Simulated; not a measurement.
**C2H4O (SMILES CC=O): B3LYP/def2-SVPD**

Aim: the electronic atomisation energy of C2H4O at B3LYP/def2-SVPD, from 4 runs. 

The results are computed with an electronic-structure code.

52 further runs of the same task are left out: 52 set aside as unsound or not needed.

## Step 1: The system as given

C2H4O: 7 atoms, total charge 0, spin state singlet. SMILES: `CC=O`. Geometry: relaxed at PBE0-D4/def2-TZVP.

Bond lengths: C1–C2 1.494 Å, C2–O3 1.200 Å, C1–H4 1.095 Å, C1–H5 1.089 Å, C1–H6 1.095 Å, C2–H7 1.113 Å. Angles: C1–C2–O3 124.8°, C1–C2–H7 115.0°, O3–C2–H7 120.2°, C2–C1–H4 109.4°, C2–C1–H5 110.9°, C2–C1–H6 109.4°, H4–C1–H5 110.2°, H4–C1–H6 106.5°, H5–C1–H6 110.2°.

## Step 2: A single-point energy at B3LYP/def2-SVPD

The input, job.yaml:

```yaml
crystal:
  periodic: [false, false, false]
  atoms:
    - {symbol: C, position_ang: [-0.499870, 0.318980, -0.256180]}
    - {symbol: C, position_ang: [0.667960, -0.423170, 0.307880]}
    - {symbol: O, position_ang: [1.559240, -0.892950, -0.343730]}
    - {symbol: H, position_ang: [-1.426940, -0.181110, 0.041630]}
    - {symbol: H, position_ang: [-0.436060, 0.378160, -1.341720]}
    - {symbol: H, position_ang: [-0.535360, 1.324010, 0.176110]}
    - {symbol: H, position_ang: [0.671030, -0.523920, 1.416030]}
basis:
  gaussian:
    orbitals: def2-SVPD
hamiltonian:
  xc: {name: B3LYP}
accuracy: high
output:
  orbitals: {seedname: orbitals}
```

Launch:

```bash
$ dft run job.yaml --threads 1 --pin off --max-ram 3480MiB --events-out events.jsonl --progress --plain --runs-dir runs
```

Standard output:

```text
Warning: RAYON_NUM_THREADS=1 ignored (pool sized by the plan → 1); use --threads N
Functional definition: B3LYP
  name "B3LYP"
  parameter a0 = 0.2
  parameter ax = 0.72
  parameter ac = 0.81
  exchange = (1 - a0 - ax)*slater_x + ax*b88_x + a0*exact_x
  correlation = (1 - ac)*vwn_rpa_c + ac*lyp_c
1912 factors; integrals over basis functions are off by at most 3.1e-9 eV
mean field evaluation 1: about -4177.3214 eV, gradient 5.3e1 eV
mean field evaluation 2: about -4166.7267 eV, gradient 9.0e1 eV
mean field evaluation 4: about -4183.1790 eV, gradient 3.5e0 eV
mean field evaluation 8: about -4183.2041 eV, gradient 1.3e-1 eV
mean field evaluation 16: about -4183.2042 eV, gradient 1.6e-6 eV
mean field -4183.20416717 eV, -153.7299176659 hartree, gradient 4.5e-8 eV, S^2 0.000000; 0 other end points of the search recorded, 0 dependent functions left out
reference -4183.20420336 eV, -153.7299189957 hartree; 12, 12 occupied and 83, 83 virtual orbitals, 1912 factors
Total energy: -4183.20420336 eV, -153.7299189957 hartree
```

It took 5.1 s on 1 thread of Arm Neoverse V2, shared host; peak memory 0.25 GiB.

## Step 3: The C atom, same level

The input, in.yaml:

```yaml
crystal:
  periodic: [false, false, false]
  atoms:
    - {symbol: C, position_ang: [0.000000, 0.000000, 0.000000]}
basis:
  gaussian: {orbitals: def2-SVPD}
magnetization: {spin_polarized: true, initial_magnetization: 2}
hamiltonian: {xc: {name: B3LYP}}
accuracy: high
```

Launch:

```bash
$ dft run in.yaml --threads 1 --pin off --max-ram 3480MiB --events-out events.jsonl --progress --plain --runs-dir runs
```

Standard output (excerpt; [...] marks lines left out):

```text
Warning: RAYON_NUM_THREADS=1 ignored (pool sized by the plan → 1); use --threads N
[... 7 set-up lines as earlier in the session ...]
163 factors; integrals over basis functions are off by at most 3.2e-9 eV
mean field evaluation 1: about -1028.9048 eV, gradient 3.8e0 eV
mean field evaluation 2: about -1028.9839 eV, gradient 1.3e0 eV
mean field evaluation 4: about -1028.9961 eV, gradient 3.2e-3 eV
mean field evaluation 8: about -1028.9969 eV, gradient 1.7e-4 eV
mean field -1028.99692310 eV, -37.8149394447 hartree, gradient 7.3e-8 eV, S^2 2.003788; 0 other end points of the search recorded, 0 dependent functions left out
reference -1028.99694770 eV, -37.8149403487 hartree; 4, 2 occupied and 16, 18 virtual orbitals, 163 factors
Total energy: -1028.99694770 eV, -37.8149403487 hartree
```

Run time: 0.3 s. Hardware: 1 thread of Arm Neoverse V2, shared host.

## Step 4: The H atom

The input, run.yaml:

```yaml
crystal:
  periodic: [false, false, false]
  atoms:
    - {symbol: H, position_ang: [0.000000, 0.000000, 0.000000]}
basis:
  gaussian: {orbitals: def2-SVPD}
hamiltonian: {xc: {name: B3LYP}}
accuracy: high
magnetization: {spin_polarized: true, initial_magnetization: 1}
```

Run the same way, it converges to -0.50126 Eh (log not shown).

## Step 5: The O atom, same level

The input, job.yaml:

```yaml
basis:
  gaussian: {orbitals: def2-SVPD}
crystal:
  periodic: [false, false, false]
  atoms:
    - {symbol: O, position_ang: [0.000000, 0.000000, 0.000000]}
accuracy: high
hamiltonian: {xc: {name: B3LYP}}
magnetization: {spin_polarized: true, initial_magnetization: 2}
```

Run the same way, it converges to -75.00924 Eh (log not shown).

## Step 6: Results

Level: B3LYP/def2-SVPD.

| quantity | value |
| --- | --- |
| molecule: total energy | -153.72992 Eh |
| molecule: HOMO energy | -7.36 eV |
| molecule: LUMO energy | -1.08 eV |
| molecule: HOMO–LUMO gap | 6.28 eV |
| C atom: total energy | -37.81494 Eh |
| C atom: ⟨S²⟩ | 2.004 |
| H atom: total energy | -0.50126 Eh |
| H atom: ⟨S²⟩ | 0.750 |
| O atom: total energy | -75.00924 Eh |
| O atom: ⟨S²⟩ | 2.004 |
| electronic atomisation energy | 29.545 eV |

**Reading.** Taking the molecule apart into free atoms costs 29.55 eV (681 kcal/mol), before zero-point energy and without spin-orbit coupling.
